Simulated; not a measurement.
**Al3Cu: single points about a listed cell**

Aim: see how energy, forces, stress and gap of Al3Cu answer to moves of single atoms, random distortions, swapped elements, other functionals. Nothing is relaxed unless a step says so.

Method: DFT PBEsol, scalar-relativistic, plane waves, PAW.

1 further run of the same task is left out (it didn't finish).

**1. The system as given**

The structure is cubic, space group Pm-3m (No. 221). The conventional cell has a = 3.924 Å, b = 3.924 Å, c = 3.924 Å, α = 90.00°, β = 90.00°, γ = 90.00°. Al (site symmetry 4/mmm) is surrounded by 8 Al at 2.77 Å and 4 Cu at 2.77 Å. Cu (site symmetry m-3m) is surrounded by 12 Al at 2.77 Å.

As a file:

```
CELL_PARAMETERS angstrom
3.92415 0.00000 0.00000
0.00000 3.92415 0.00000
0.00000 0.00000 3.92415
ATOMIC_POSITIONS crystal
Al 0.00000 0.50000 0.50000
Al 0.50000 0.00000 0.50000
Al 0.50000 0.50000 0.00000
Cu 0.00000 0.00000 0.00000
```

The structure comes from the Materials Project (structure only).

**2. One element swapped, cell strained: Al → Sc, first probe**

The change: Sc takes all sites of Al, and lengths are scaled by 1.178 as a first guess of the size; strain xx, yy, zz, yz, xz, xy = +3.4, +3.4, +3.4, +0.0, +0.0, +0.0 %.

input.yaml

```yaml
crystal:
  lattice:
    - [4.7826382278, 0.0, 0.0]
    - [0.0, 4.7826382278, 0.0]
    - [0.0, 0.0, 4.7826382278]
  atoms:
    - { symbol: Sc, position: [0.0, 0.5, 0.5] }
    - { symbol: Sc, position: [0.5, 0.0, 0.5] }
    - { symbol: Sc, position: [0.5, 0.5, 0.0] }
    - { symbol: Cu, position: [0.0, 0.0, 0.0] }
basis:
  ecutwfc: 420
kpoints:
  mp_grid: { grid: [4, 4, 4] }
hamiltonian:
  xc: pbesol
scf:
  occupations: { method: gaussian, width: 0.1 }
output:
  forces: true
  stress: true
  eigenvalues: true
```

Command:

```sh
$ dft run input.yaml --threads 1 --pin off --max-ram 1331MiB --backend cpu --events-out ev --progress --plain --runs-dir out
```

Standard output, cut to the lines that bear on the results:

```text
[...]
SCF converged after 8 iterations
Free energy (F): -12921.210803 eV
[...]
E sigma→0 (E₀):  -12921.177717 eV
Entropy (-TS):   -0.066173 eV (-16.543 meV/atom)
Fermi energy:    7.435693 eV
[...]
--- Forces (eV/Å), atoms counted from 1 ---
  atom   1  Sc     0.00000000     0.00000000     0.00000000
  atom   2  Sc     0.00000000    -0.00000000     0.00000000
  atom   3  Sc     0.00000000    -0.00000000     0.00000000
  atom   4  Cu    -0.00000000    -0.00000000     0.00000000
[...]
--- Stress (GPa, compression-positive) ---
      -11.865923       0.000000       0.000000
       -0.000000     -11.865923      -0.000000
        0.000000      -0.000000     -11.865923
  P = ⅓ Tr σ = -11.8659 GPa (-118.659 kbar)
--- Band table (eV; the first three rows and the last of 10) ---
[...]
```

It took 1.3 s on 1 thread of an x86-64 CPU, shared host; peak memory 0.45 GiB.

**3. Substitution of an element, cell strained: Al → Sc**

input.yaml: that of step 2 with these lines changed.

```diff
@@ -13,3 +13,3 @@
 kpoints:
-  mp_grid: { grid: [4, 4, 4] }
+  mp_grid: { grid: [10, 10, 10] }
 hamiltonian:
```

Command:

```sh
$ dft run input.yaml --threads 1 --pin off --max-ram 1331MiB --backend cpu --events-out ev --progress --plain --runs-dir out
```

Standard output, cut to the lines that bear on the results:

```text
Warning: RAYON_NUM_THREADS=1 ignored (pool sized by the plan → 1); use --threads N
[...]
Pseudopotentials: kind: paw
Pseudopotential: Sc, paw, valence charge 11, recommended cutoff 420 eV (normal), Sc.paw
Pseudopotential: Cu, paw, valence charge 19, recommended cutoff 420 eV (normal), Cu.paw
Functional definition: PBEsol
[...]
Crystal: 4 atoms, lattice volume = 109.396 Å³
Basis set: ecut = 420 eV, 2103 PW (Γ), exchange–correlation on 64×64×64 points (8 copies of the dense FFT grid, shifted against one another)
Bands: 32, of which v1, the nominal top of the filled ones, is band 26 counted from 1 (25 counted from 0)
Symmetry: 48 space group operations
Space group: Pm-3m (ITA 221), of the structure as read, at distance tolerance 4.8e-5 Å
k-points: 56 of 1000
[...]
SCF iter   1: F=—  HF=-12921.215689 eV  |F-HF|=—  |Δ(HF+E_count)|=         —  Δρ=1.12e-2  dr2=1.20e-1  ethr=1.77e-3  ⟨swp⟩=4.0  Hψ=5865  notcnv=0
[...]
SCF iter   8: F=-12921.192291 eV  HF=-12921.192291 eV  |F-HF|=7.97e-9  |Δ(HF+E_count)|=   3.89e-8  Δρ=2.19e-6  dr2=6.58e-9  ethr=1.92e-10  ⟨swp⟩=2.9  Hψ=5847  notcnv=0
[...]
SCF converged after 8 iterations
Free energy (F): -12921.192291 eV
[...]
E sigma→0 (E₀):  -12921.163134 eV
Entropy (-TS):   -0.058313 eV (-14.578 meV/atom)
Fermi energy:    7.435323 eV
[...]
--- Forces (eV/Å), atoms counted from 1 ---
  atom   1  Sc     0.00000000     0.00000000    -0.00000000
  atom   2  Sc     0.00000000    -0.00000000    -0.00000000
  atom   3  Sc     0.00000000     0.00000000     0.00000000
  atom   4  Cu    -0.00000000    -0.00000000    -0.00000000
[...]
--- Stress (GPa, compression-positive) ---
      -11.933049       0.000000       0.000000
        0.000000     -11.933049       0.000000
        0.000000       0.000000     -11.933049
  P = ⅓ Tr σ = -11.9330 GPa (-119.330 kbar)
--- Band table (eV; the first three rows and the last of 56) ---
[...]
```

Run time: 5.3 s. Hardware: 1 thread of an x86-64 CPU, shared host; peak memory 0.54 GiB.

**4. Another functional, on a distorted cell: LDA**

Against the listed cell: strain xx, yy, zz, yz, xz, xy = +0.1, +0.1, +0.1, +0.0, +0.0, +0.0 %.

input.yaml

```yaml
crystal:
  lattice:
    - [3.9276434944, 0.0, 0.0]
    - [0.0, 3.9276434944, 0.0]
    - [0.0, 0.0, 3.9276434944]
  atoms:
    - { symbol: Al, position: [0.0, 0.5, 0.5] }
    - { symbol: Al, position: [0.5, 0.0, 0.5] }
    - { symbol: Al, position: [0.5, 0.5, 0.0] }
    - { symbol: Cu, position: [0.0, 0.0, 0.0] }
basis:
  ecutwfc: 420
kpoints:
  mp_grid: { grid: [12, 12, 12] }
hamiltonian:
  xc: lda
scf:
  occupations: { method: gaussian, width: 0.1 }
output:
  forces: true
  stress: true
  eigenvalues: true
  write_density: true
  write_potential: true
  elf: true
  volumetric_format: npy
```

Command:

```sh
$ dft run input.yaml --threads 1 --pin off --max-ram 1331MiB --backend cpu --events-out ev --progress --plain --runs-dir out
```

Standard output, cut to the lines that bear on the results:

```text
Warning: RAYON_NUM_THREADS=1 ignored (pool sized by the plan → 1); use --threads N
[...]
[... 1 set-up line as earlier in the session ...]
Pseudopotential: Al, paw, valence charge 3, recommended cutoff 420 eV (normal), Al.paw
[... 1 set-up line as earlier in the session ...]
Functional definition: SPW92
[...]
Crystal: 4 atoms, lattice volume = 60.589 Å³
Basis set: ecut = 420 eV, 1213 PW (Γ)
Bands: 18, of which v1, the nominal top of the filled ones, is band 14 counted from 1 (13 counted from 0)
[... 1 set-up line as earlier in the session ...]
Space group: Pm-3m (ITA 221), of the structure as read, at distance tolerance 3.9e-5 Å
k-points: 84 of 1728
[...]
SCF iter   1: F=—  HF=-8094.427999 eV  |F-HF|=—  |Δ(HF+E_count)|=         —  Δρ=5.10e-3  dr2=1.09e-2  ethr=1.77e-3  ⟨swp⟩=5.8  Hψ=8070  notcnv=0
[...]
SCF iter   7: F=-8094.422899 eV  HF=-8094.422899 eV  |F-HF|=6.34e-9  |Δ(HF+E_count)|=   2.42e-8  Δρ=5.23e-6  dr2=1.30e-8  ethr=2.18e-10  ⟨swp⟩=6.2  Hψ=7463  notcnv=0
[...]
SCF converged after 7 iterations
Free energy (F): -8094.422899 eV
[...]
E sigma→0 (E₀):  -8094.420375 eV
Entropy (-TS):   -0.005048 eV (-1.262 meV/atom)
Fermi energy:    9.700953 eV
[...]
--- Forces (eV/Å), atoms counted from 1 ---
  atom   1  Al    -0.00000000    -0.00000000     0.00000000
  atom   2  Al     0.00000000     0.00000000     0.00000000
  atom   3  Al     0.00000000     0.00000000     0.00000000
  atom   4  Cu     0.00000000    -0.00000000     0.00000000
[...]
--- Stress (GPa, compression-positive) ---
       -5.298100       0.000000       0.000000
        0.000000      -5.298100       0.000000
        0.000000       0.000000      -5.298100
  P = ⅓ Tr σ = -5.2981 GPa (-52.981 kbar)
--- Band table (eV; the first three rows and the last of 84) ---
  k-point 0: bands = ["-102.7833", "-60.5942", "-60.5942", "-60.5942", "-1.3772", "5.4326", "5.4326", "6.1417", "6.1417", "6.1417", "7.3385", "7.3385", "7.3385", "9.1311", "10.1033", "10.1033", "15.9776", "15.9776"]
[...]
```

Wall time 3.5 s (1 thread of an x86-64 CPU, shared host); peak memory 0.42 GiB.

Density in a lattice plane of the grid's cell (edges 3.93 and 3.93 Å, at 0.000 of the third edge), which holds Al and Cu.

Ten even steps from '0' (0.06 e/Å³) to '9' (69.88 e/Å³):
```
652100000000000000000125
211000000000000000000011
000000000000000000000000
000000000000000000000000
000000000000000000000000
000000000000000000000000
000000000000000000000000
000000000000000000000000
000000000000000000000000
000000000000000000000000
000000000000000000000000
000000000000000000000000
000000000000000000000000
000000000000000000000000
000000000000000000000000
000000000000000000000000
000000000000000000000000
211000000000000000000011
652100000000000000000125
973100000000000000000137
```
Columns run along the first of these edges and rows up along the second, over one cell in 24 and 20 even steps from the bottom left corner. Atoms in the plane (fractional): Al at (0.50, 0.50), Cu at (0.00, 0.00).

ELF in the same plane.

Values, 12 rows by 12 columns:
```
0.64 0.42 0.21 0.18 0.26 0.25 0.23 0.25 0.26 0.18 0.21 0.42
0.24 0.21 0.19 0.25 0.36 0.38 0.36 0.38 0.36 0.25 0.19 0.21
0.17 0.18 0.25 0.41 0.52 0.50 0.45 0.50 0.52 0.41 0.25 0.18
0.22 0.26 0.36 0.52 0.53 0.30 0.16 0.30 0.53 0.52 0.36 0.26
0.21 0.25 0.38 0.50 0.30 0.05 0.08 0.05 0.30 0.50 0.38 0.25
0.18 0.23 0.36 0.45 0.16 0.08 0.23 0.08 0.16 0.45 0.36 0.23
0.21 0.25 0.38 0.50 0.30 0.05 0.08 0.05 0.30 0.50 0.38 0.25
0.22 0.26 0.36 0.52 0.53 0.30 0.16 0.30 0.53 0.52 0.36 0.26
0.17 0.18 0.25 0.41 0.52 0.50 0.45 0.50 0.52 0.41 0.25 0.18
0.24 0.21 0.19 0.25 0.36 0.38 0.36 0.38 0.36 0.25 0.19 0.21
0.64 0.42 0.21 0.18 0.26 0.25 0.23 0.25 0.26 0.18 0.21 0.42
0.93 0.64 0.24 0.17 0.22 0.21 0.18 0.21 0.22 0.17 0.24 0.64
```
Columns run along the first of these edges and rows up along the second, over one cell in 12 and 12 even steps from the bottom left corner. Atoms in the plane (fractional): Al at (0.50, 0.50), Cu at (0.00, 0.00).

Both are smooth fields of the valence electrons: close to the nuclei they are not physical.

Outside the cores ELF peaks at 0.66 beside Al, off the lines to its neighbours, 1.1 Å from Al.

**5. Another functional, on a distorted cell: r2SCAN**

What differs from the listed cell: strain xx, yy, zz, yz, xz, xy = +2.9, +2.9, +2.9, +0.0, +0.0, +0.0 %.

input.yaml

```yaml
crystal:
  lattice:
    - [4.0375589639, 0.0, 0.0]
    - [0.0, 4.0375589639, 0.0]
    - [0.0, 0.0, 4.0375589639]
  atoms:
    - { symbol: Al, position: [0.0, 0.5, 0.5] }
    - { symbol: Al, position: [0.5, 0.0, 0.5] }
    - { symbol: Al, position: [0.5, 0.5, 0.0] }
    - { symbol: Cu, position: [0.0, 0.0, 0.0] }
basis:
  ecutwfc: 500
kpoints:
  mp_grid: { grid: [12, 12, 12] }
hamiltonian:
  xc: r2scan
scf:
  occupations: { method: gaussian, width: 0.1 }
output:
  forces: true
  stress: true
  eigenvalues: true
```

Command:

```sh
$ dft run input.yaml --threads 1 --pin off --max-ram 1331MiB --backend cpu --events-out ev --progress --plain --runs-dir out
```

Standard output, cut to the lines that bear on the results:

```text
Warning: RAYON_NUM_THREADS=1 ignored (pool sized by the plan → 1); use --threads N
[...]
[... 1 set-up line as earlier in the session ...]
Pseudopotential: Al, paw, valence charge 3, recommended cutoff 500 eV (meta_gga), Al.paw
Pseudopotential: Cu, paw, valence charge 19, recommended cutoff 500 eV (meta_gga), Cu.paw
Functional definition: r2SCAN
[...]
Crystal: 4 atoms, lattice volume = 65.820 Å³
Basis set: ecut = 500 eV, 1743 PW (Γ), exchange–correlation on 120×120×120 points (64 copies of the dense FFT grid, shifted against one another)
Bands: 18, of which v1, the nominal top of the filled ones, is band 14 counted from 1 (13 counted from 0)
[... 1 set-up line as earlier in the session ...]
Space group: Pm-3m (ITA 221), of the structure as read, at distance tolerance 4.0e-5 Å
k-points: 84 of 1728
[...]
SCF converged after 9 iterations
Free energy (F): -8252.366391 eV
[...]
E sigma→0 (E₀):  -8252.363720 eV
Entropy (-TS):   -0.005342 eV (-1.336 meV/atom)
Fermi energy:    8.919562 eV
[...]
--- Forces (eV/Å), atoms counted from 1 ---
  atom   1  Al     0.00000000    -0.00000000     0.00000000
  atom   2  Al    -0.00000000    -0.00000000    -0.00000000
  atom   3  Al    -0.00000000    -0.00000000    -0.00000000
  atom   4  Cu    -0.00000000     0.00000000     0.00000000
[...]
--- Stress (GPa, compression-positive) ---
       -9.313613      -0.000000       0.000000
        0.000000      -9.313613       0.000000
        0.000000       0.000000      -9.313613
  P = ⅓ Tr σ = -9.3136 GPa (-93.136 kbar)
--- Band table (eV; the first three rows and the last of 84) ---
  k-point 0: bands = ["-108.0213", "-63.8403", "-63.8403", "-63.8403", "-2.2556", "4.8563", "4.8563", "5.5466", "5.5466", "5.5466", "6.5042", "6.5042", "6.5042", "8.4615", "9.2651", "9.2651", "15.2603", "15.2603"]
[...]
```

Wall time 5.9 s (1 thread of an x86-64 CPU, shared host); peak memory 0.61 GiB.

**6. A random distortion, cell strained**

The change: strain xx, yy, zz, yz, xz, xy = +0.6, -2.6, -2.2, +0.3, +0.1, +0.2 %; atoms moved by 0.25 Å root mean square, at most 0.33 Å.

input.yaml

```yaml
crystal:
  lattice:
    - [3.9483237702, 0.0073381624, 0.0055330529]
    - [0.0073381624, 3.8236927344, 0.0105952077]
    - [0.0055330529, 0.0105952077, 3.8375449874]
  atoms:
    - { symbol: Al, position: [-0.0164111931, 0.5647222801, 0.4853522456] }
    - { symbol: Al, position: [0.4935349073, -0.0284469176, 0.5218263772] }
    - { symbol: Al, position: [0.4528687861, 0.4864276375, 0.0309544663] }
    - { symbol: Cu, position: [0.070010048, -0.022703, -0.0381305408] }
basis:
  ecutwfc: 420
kpoints:
  mp_grid: { grid: [10, 10, 10] }
hamiltonian:
  xc: pbesol
scf:
  occupations: { method: gaussian, width: 0.1 }
output:
  forces: true
  stress: true
  eigenvalues: true
  populations: true
```

Command:

```sh
$ dft run input.yaml --threads 1 --pin off --max-ram 1331MiB --backend cpu --events-out ev --progress --plain --runs-dir out
```

Standard output, cut to the lines that bear on the results:

```text
Warning: RAYON_NUM_THREADS=1 ignored (pool sized by the plan → 1); use --threads N
[...]
[... 4 set-up lines as earlier in the session ...]
[...]
Crystal: 4 atoms, lattice volume = 57.935 Å³
Basis set: ecut = 420 eV, 1149 PW (Γ), exchange–correlation on 54×54×54 points (8 copies of the dense FFT grid, shifted against one another)
Bands: 18, of which v1, the nominal top of the filled ones, is band 14 counted from 1 (13 counted from 0)
Symmetry: 1 space group operations
Space group: P1 (ITA 1), of the structure as read, at distance tolerance 3.9e-5 Å
k-points: 504 of 1000 (time reversal used)
[...]
E sigma→0 (E₀):  -8161.899851 eV
Entropy (-TS):   -0.008417 eV (-2.104 meV/atom)
Fermi energy:    10.358604 eV
[...]
--- Forces (eV/Å), atoms counted from 1 ---
  atom   1  Al    -0.39978864    -1.77464200     0.34925989
  atom   2  Al     0.33609145     1.53555518    -0.32648614
  atom   3  Al     1.09728176    -0.41839578    -0.62926504
  atom   4  Cu    -1.03355804     0.65749359     0.60646244
[...]
--- Stress (GPa, compression-positive) ---
       10.031136      -1.687643      -3.766381
       -1.687643       9.050133       1.315973
       -3.766381       1.315972       7.850254
  P = ⅓ Tr σ = 8.9772 GPa (89.772 kbar)
--- Band table (eV; the first three rows and the last of 504) ---
  k-point 0: bands = ["-102.9870", "-60.5248", "-60.5105", "-60.4782", "-1.0570", "5.6439", "5.6496", "6.3112", "6.3529", "6.3924", "7.7153", "8.1368", "8.3375", "9.6460", "10.6484", "11.0473", "16.3770", "16.7238"]
[...]
--- Löwdin populations: 4 sites ---
  site symbol       q [e]
     0     Al      3.1403
     1     Al      3.1347
     2     Al      3.1250
     3     Cu     18.3715
  spilling = 0.008161 (of n_electrons = 28.000000)
```

Wall time 27 s (1 thread of an x86-64 CPU, shared host); peak memory 0.83 GiB.

By site:

```
atom  Löwdin electrons
 Al1              3.14
 Al2              3.13
 Al3              3.12
 Cu4             18.37
```

The Löwdin counts miss 0.23 of the 28 electrons, which the atomic orbitals do not span, so they are no charges.

**7. A single atom displaced**

The change: atom 1 (Al) moved by 0.04 Å.

input.yaml

```yaml
crystal:
  lattice:
    - [3.924151, 0.0, 0.0]
    - [0.0, 3.924151, 0.0]
    - [0.0, 0.0, 3.924151]
  atoms:
    - { symbol: Al, position: [0.0, 0.5114674486, 0.5] }
    - { symbol: Al, position: [0.5, 0.0, 0.5] }
    - { symbol: Al, position: [0.5, 0.5, 0.0] }
    - { symbol: Cu, position: [0.0, 0.0, 0.0] }
basis:
  ecutwfc: 420
kpoints:
  mp_grid: { grid: [10, 10, 10] }
hamiltonian:
  xc: pbesol
scf:
  occupations: { method: gaussian, width: 0.1 }
output:
  forces: true
  stress: true
  eigenvalues: true
  populations: true
```

Command:

```sh
$ dft run input.yaml --threads 1 --pin off --max-ram 1331MiB --backend cpu --events-out ev --progress --plain --runs-dir out
```

Standard output, cut to the lines that bear on the results:

```text
Warning: RAYON_NUM_THREADS=1 ignored (pool sized by the plan → 1); use --threads N
[...]
[... 4 set-up lines as earlier in the session ...]
[...]
Crystal: 4 atoms, lattice volume = 60.428 Å³
Basis set: ecut = 420 eV, 1189 PW (Γ), exchange–correlation on 54×54×54 points (8 copies of the dense FFT grid, shifted against one another)
Bands: 18, of which v1, the nominal top of the filled ones, is band 14 counted from 1 (13 counted from 0)
Symmetry: 4 space group operations
Space group: Pmm2 (ITA 25), of the structure as read, at distance tolerance 3.9e-5 Å
k-points: 216 of 1000 (time reversal used)
[...]
E sigma→0 (E₀):  -8162.534082 eV
Entropy (-TS):   -0.003515 eV (-0.879 meV/atom)
Fermi energy:    9.920910 eV
[...]
--- Forces (eV/Å), atoms counted from 1 ---
  atom   1  Al     0.00000000    -0.19436446     0.00000000
  atom   2  Al     0.00000000     0.15746225     0.00000000
  atom   3  Al     0.00000000    -0.00478589     0.00000000
  atom   4  Cu     0.00000000     0.04168836     0.00000000
[...]
--- Stress (GPa, compression-positive) ---
       -2.302810       0.000000       0.000000
        0.000000      -2.299901       0.000000
        0.000000       0.000000      -2.334802
  P = ⅓ Tr σ = -2.3125 GPa (-23.125 kbar)
--- Band table (eV; the first three rows and the last of 216) ---
  k-point 0: bands = ["-103.0861", "-60.6046", "-60.6043", "-60.6041", "-1.2209", "5.6545", "5.6571", "6.3827", "6.3844", "6.3844", "7.5094", "7.5110", "7.5123", "9.3128", "10.3507", "10.3532", "16.2258", "16.2421"]
[...]
--- Löwdin populations: 4 sites ---
  site symbol       q [e]
     0     Al      3.1301
     1     Al      3.1302
     2     Al      3.1297
     3     Cu     18.3880
  spilling = 0.007932 (of n_electrons = 28.000000)
```

It took 12 s on 1 thread of an x86-64 CPU, shared host; peak memory 0.57 GiB.

Site by site:

```
atom  Löwdin electrons
 Al1              3.13
 Al2              3.13
 Al3              3.13
 Cu4             18.39
```

The Löwdin counts miss 0.22 of the 28 electrons, which the atomic orbitals do not span, so they are no charges.

**8. One atom moved**

The change: atom 3 (Al) moved by 0.04 Å.

input.yaml: that of step 7 with these lines changed.

```diff
@@ -6,5 +6,5 @@
   atoms:
-    - { symbol: Al, position: [0.0, 0.5114674486, 0.5] }
+    - { symbol: Al, position: [0.0, 0.5, 0.5] }
     - { symbol: Al, position: [0.5, 0.0, 0.5] }
-    - { symbol: Al, position: [0.5, 0.5, 0.0] }
+    - { symbol: Al, position: [0.5114674486, 0.5, 0.0] }
     - { symbol: Cu, position: [0.0, 0.0, 0.0] }
@@ -22,2 +22 @@
   eigenvalues: true
-  populations: true
```

Command:

```sh
$ dft run input.yaml --threads 1 --pin off --max-ram 1331MiB --backend cpu --events-out ev --progress --plain --runs-dir out
```

Standard output, cut to the lines that bear on the results:

```text
Warning: RAYON_NUM_THREADS=1 ignored (pool sized by the plan → 1); use --threads N
[...]
[... 4 set-up lines as earlier in the session ...]
[...]
Crystal: 4 atoms, lattice volume = 60.428 Å³
Basis set: ecut = 420 eV, 1189 PW (Γ), exchange–correlation on 54×54×54 points (8 copies of the dense FFT grid, shifted against one another)
Bands: 18, of which v1, the nominal top of the filled ones, is band 14 counted from 1 (13 counted from 0)
[... 2 set-up lines as earlier in the session ...]
k-points: 216 of 1000 (time reversal used)
[...]
SCF converged after 7 iterations
Free energy (F): -8162.535840 eV
[...]
E sigma→0 (E₀):  -8162.534082 eV
Entropy (-TS):   -0.003515 eV (-0.879 meV/atom)
Fermi energy:    9.920910 eV
[...]
--- Forces (eV/Å), atoms counted from 1 ---
  atom   1  Al     0.15746311     0.00000000     0.00000000
  atom   2  Al    -0.00478647     0.00000000     0.00000000
  atom   3  Al    -0.19436515     0.00000000     0.00000000
  atom   4  Cu     0.04168873     0.00000000     0.00000000
[...]
--- Stress (GPa, compression-positive) ---
       -2.299898       0.000000       0.000000
        0.000000      -2.334802       0.000000
        0.000000       0.000000      -2.302810
  P = ⅓ Tr σ = -2.3125 GPa (-23.125 kbar)
--- Band table (eV; the first three rows and the last of 216) ---
  k-point 0: bands = ["-103.0861", "-60.6046", "-60.6043", "-60.6041", "-1.2209", "5.6545", "5.6571", "6.3827", "6.3844", "6.3844", "7.5094", "7.5110", "7.5123", "9.3128", "10.3507", "10.3532", "16.2258", "16.2421"]
[...]
```

Run time: 10 s. Hardware: 1 thread of an x86-64 CPU, shared host; peak memory 0.59 GiB.

Sizes of the forces (eV/Å): Al1 0.16, Al2 0.00, Al3 0.19, Cu4 0.04.

**9. All points side by side**

```
step                                                case  energy (meV/atom)  pressure (GPa)  largest force (eV/Å)  gap on the mesh (eV)
   3  substitution of an element, cell strained: Al → Sc                n/a           -11.9                  0.00                  0.00
   4        another functional, on a distorted cell: LDA                n/a            -5.3                  0.00                  0.00
   5     another functional, on a distorted cell: r2SCAN                n/a            -9.3                  0.00                  0.00
   6                  a random distortion, cell strained               +0.0             9.0                  1.85                  0.00
   7                             a single atom displaced             -158.6            -2.3                  0.19                  0.00
   8                                      one atom moved             -158.6            -2.3                  0.19                  0.00
```

Energies are counted from step 6, with the smearing taken to zero. Other atoms or functionals have another zero of energy (n/a). A gap of 0.00 means none on the mesh at this level.

In words: Among the distorted cells of the listed formula and level the largest force, 1.85 eV/Å, acts on Al1 in step 6. The distorted cells of the listed formula and level show no gap on the mesh.
